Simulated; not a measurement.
# SnF4 (SMILES [F][Sn]([F])([F])[F]): wB97M-V/def2-SVP (core potential)

Aim: the electronic atomisation energy of SnF4 at wB97M-V/def2-SVP (core potential), from 3 runs. 

The results are computed with an electronic-structure code.

48 further runs of the same task are left out: 21 that didn't finish, 27 set aside as unsound or not needed. Runs told in other sessions of the task aren't counted.

## (1) The structure to begin with

SnF4 has 5 atoms, charge 0, and is taken as a singlet. As SMILES, `[F][Sn]([F])([F])[F]`. The coordinates come from a PBE0-D4/def2-TZVP relaxation.

Bond lengths: F1–Sn2 1.876 Å, Sn2–F3 1.876 Å, Sn2–F4 1.876 Å, Sn2–F5 1.876 Å. Angles: F1–Sn2–F3 109.5°, F1–Sn2–F4 109.5°, F1–Sn2–F5 109.5°, F3–Sn2–F4 109.5°, F3–Sn2–F5 109.5°, F4–Sn2–F5 109.5°.

## (2) The energy at wB97M-V/def2-SVP (core potential)

File run.yaml:

```yaml
basis:
  gaussian:
    orbitals: def2-SVP
crystal:
  periodic: [false, false, false]
  atoms:
    - {symbol: F, position_ang: [0.130300, -0.871400, 1.656700]}
    - {symbol: Sn, position_ang: [0.009900, -0.014700, -0.008300]}
    - {symbol: F, position_ang: [-1.285400, 1.340000, 0.078100]}
    - {symbol: F, position_ang: [-0.477600, -1.263800, -1.320800]}
    - {symbol: F, position_ang: [1.672500, 0.736200, -0.447200]}
total_charge: 0
hamiltonian:
  xc: {name: wB97M-V}
accuracy: high
output:
  orbitals: {seedname: orbitals}
```

Command:

```
$ dft run run.yaml --threads 1 --pin off --max-ram 3480MiB --events-out events.jsonl --progress --plain --runs-dir runs
```

The log of the run:

```text
Warning: RAYON_NUM_THREADS=1 ignored (pool sized by the plan → 1); use --threads N
Functional definition: wB97M-V
  name "wB97M-V"
  parameter omega = 0.3/bohr
  parameter cx = 0.15
  parameter cx01 = 1.007
  parameter cx10 = 0.259
  parameter css00 = 0.443
  parameter css04 = -1.437
  parameter css10 = -4.535
  parameter css20 = -3.390
  parameter css43 = 4.278
  parameter cos00 = 1.000
  parameter cos10 = 1.358
  parameter cos20 = 2.924
  parameter cos21 = -8.812
  parameter cos60 = -1.390
  parameter cos61 = 9.142
  parameter b = 6.0
  parameter c = 0.01
  gx(w, u) = 1 - cx + cx01*u + cx10*w
  gss(w, u) = css00 + css04*u^4 + css10*w + css20*w^2 + css43*w^4*u^3
  gos(w, u) = cos00 + cos10*w + (cos20 + cos21*u)*w^2 + (cos60 + cos61*u)*w^6
  exchange = spin_sum(e_x_unif_sr(omega)*gx(b97_w, b97_u_x)) + cx*exact_x_sr(omega) + exact_x_lr(omega)
  correlation = spin_sum(e_c_pw_mod_same_spin*gss(b97_w, b97_u_same))
      + integral(e_c_pw_mod_opposite_spin*gos(b97_w_opposite, b97_u_opposite)) + vv10(b, c)
1743 factors; integrals over basis functions are off by at most 3.2e-9 eV
304 factors; integrals over basis functions are off by at most 1.2e-9 eV
mean field evaluation 1: about -16682.7267 eV, gradient 5.7e1 eV
mean field evaluation 2: about -16681.7409 eV, gradient 6.8e1 eV
mean field evaluation 4: about -16688.3440 eV, gradient 4.4e-1 eV
mean field evaluation 8: about -16688.4031 eV, gradient 1.3e-2 eV
mean field evaluation 16: about -16688.4031 eV, gradient 7.2e-6 eV
mean field -16688.40306709 eV, -613.2875009098 hartree, gradient 3.4e-8 eV, S^2 0.000000; 0 other end points of the search recorded, 0 dependent functions left out
reference -16688.40307235 eV, -613.2875011030 hartree; 29, 29 occupied and 53, 53 virtual orbitals, 1743 factors
Total energy: -16688.40307235 eV, -613.2875011030 hartree
```

Wall time 74 s (1 thread of Arm Neoverse V1, shared host); peak memory 0.54 GiB.

## (3) The F atom

File in.yaml:

```yaml
crystal:
  periodic: [false, false, false]
  atoms:
    - {symbol: F, position_ang: [0.000000, 0.000000, 0.000000]}
basis:
  gaussian:
    orbitals: def2-SVP
magnetization:
  spin_polarized: true
  initial_magnetization: 1
hamiltonian:
  xc: {name: wB97M-V}
accuracy: high
```

Run the same way, it converges to -99.61431 Eh (log not shown).

## (4) The Sn atom

File in.yaml:

```yaml
crystal:
  periodic: [false, false, false]
  atoms:
    - {symbol: Sn, position_ang: [0.000000, 0.000000, 0.000000]}
basis:
  gaussian:
    orbitals: def2-SVP
magnetization:
  spin_polarized: true
  initial_magnetization: 2
accuracy: high
hamiltonian:
  xc: {name: wB97M-V}
```

Run the same way, it converges to -214.20122 Eh (log not shown).

## (5) Outcome

At wB97M-V/def2-SVP (core potential):

```
                     quantity          value
       molecule: total energy  -613.28750 Eh
        molecule: HOMO energy      -14.59 eV
        molecule: LUMO energy       -1.19 eV
      molecule: HOMO–LUMO gap       13.41 eV
         F atom: total energy   -99.61431 Eh
                 F atom: ⟨S²⟩          0.751
        Sn atom: total energy  -214.20122 Eh
                Sn atom: ⟨S²⟩          2.003
electronic atomisation energy      17.117 eV
```

What this shows: Taking the molecule apart into free atoms costs 17.12 eV (1652 kJ/mol), before zero-point energy and without spin-orbit coupling.
